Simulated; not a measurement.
# Zr3SiO8: the cost of one run

Program: an electronic-structure code. Level of theory: DFT PBE, scalar-relativistic, plane waves, PAW. These are calculated values, not measurements.

1 further run of the same task is left out (it didn't finish).

### Step 1. The structure to begin with

Symmetry: P3, No. 143, trigonal system. Conventional cell: a = 5.944 Å, b = 5.944 Å, c = 10.147 Å, α = 90.00°, β = 90.00°, γ = 120.00°. Zr (site symmetry 3) has 4 O at 1.95 to 1.97 Å as nearest neighbours. Around Zr (site symmetry 3) lie 4 O at 1.96 to 1.98 Å. Zr (site symmetry 3) has 4 O at 1.96 to 1.97 Å as nearest neighbours. Around Si (site symmetry 3) lie 4 O at 1.64 Å. Around O (site symmetry 1) lie 1 Si at 1.64 Å and 1 Zr at 1.97 Å. Around O (site symmetry 1) lie 2 Zr at 1.96 Å. Around O (site symmetry 3) lie 2 Zr at 1.95 to 1.98 Å. Around O (site symmetry 3) lie 1 Si at 1.64 Å and 1 Zr at 1.97 Å.

As a file:

```
Zr Si O
1.0
     5.94436    0.00000    0.00000
    -2.97218    5.14797    0.00000
     0.00000    0.00000   10.14727
Zr Si O
3 1 8
Cartesian
  2.9722 1.7160 9.6728
  2.9722 1.7160 5.7452
  0.0000 3.4320 4.2496
  0.0000 3.4320 0.6470
  -1.3443 2.6551 0.1136
  1.1985 2.0790 5.0008
  0.5725 5.1464 5.0008
  1.3450 2.6563 0.1136
  -1.7710 3.0705 5.0008
  2.9722 1.7160 7.7215
  0.0000 3.4320 2.2833
  -0.0007 4.9846 0.1136
```

The cell was relaxed beforehand at this level, from a generated guess; it is a trial structure. At a tolerance of 0.02 Å it has space group P3 (No. 143); it has 25.88 Å³/atom, an uncorrected energy of -3.08 eV/atom over the elements.

### Step 2. Static run: bands, density of states and charges

File input.yaml:

```yaml
crystal:
  lattice:
    - [5.9443600403, 0.0, 0.0]
    - [-2.9721800201, 5.1479668041, 0.0]
    - [0.0, 0.0, 10.1472688951]
  atoms:
    - { symbol: Zr, position: [0.6666666667, 0.3333333333, 0.9532391106] }
    - { symbol: Zr, position: [0.6666666667, 0.3333333333, 0.5661823376] }
    - { symbol: Zr, position: [0.3333333333, 0.6666666667, 0.4187949576] }
    - { symbol: Si, position: [0.3333333333, 0.6666666667, 0.0637657314] }
    - { symbol: O, position: [0.0317295989, 0.5157483536, 0.0111963405] }
    - { symbol: O, position: [0.4035422458, 0.4038458064, 0.4928206666] }
    - { symbol: O, position: [0.5961541936, 0.9996964395, 0.4928206666] }
    - { symbol: O, position: [0.4842516464, 0.5159812453, 0.0111963405] }
    - { symbol: O, position: [0.0003035605, 0.5964577542, 0.4928206666] }
    - { symbol: O, position: [0.6666666667, 0.3333333333, 0.7609472689] }
    - { symbol: O, position: [0.3333333333, 0.6666666667, 0.2250195726] }
    - { symbol: O, position: [0.4840187547, 0.9682704011, 0.0111963405] }
basis:
  ecutwfc: 420
kpoints:
  mp_grid: { grid: [6, 6, 4] }
  band_path:
    path:
      - [[0.0, 0.0, 0.0], [0.5, 0.0, 0.0], [0.33333333, 0.33333333, 0.0], [0.0, 0.0, 0.0], [0.0, 0.0, 0.5], [0.5, 0.0, 0.5], [0.33333333, 0.33333333, 0.5], [0.0, 0.0, 0.5]]
      - [[0.5, 0.0, 0.5], [0.5, 0.0, 0.0]]
      - [[0.33333333, 0.33333333, 0.5], [0.33333333, 0.33333333, 0.0], [0.33333333, 0.33333333, -0.5]]
    npoints: 10
hamiltonian:
  xc: pbe
scf:
  occupations: { method: gaussian, width: 0.02 }
  n_extra_bands: 30
output:
  forces: true
  stress: true
  eigenvalues: true
  populations: true
  dos: { projected: true, de: 0.02, nscf_kmesh: { grid: [9, 9, 6] } }
  bader: false
  write_density: true
  write_potential: true
  elf: true
  volumetric_format: npy
```

Command:

```bash
$ dft run input.yaml --threads 4 --pin off --max-ram 8192MiB --backend cpu --events-out ev --progress --plain --runs-dir out
```

Q: Estimate wall time and peak memory on 4 threads of Intel Xeon at 2.70GHz, shared host.

About 2.3 min, with a peak of 1.8 GiB.
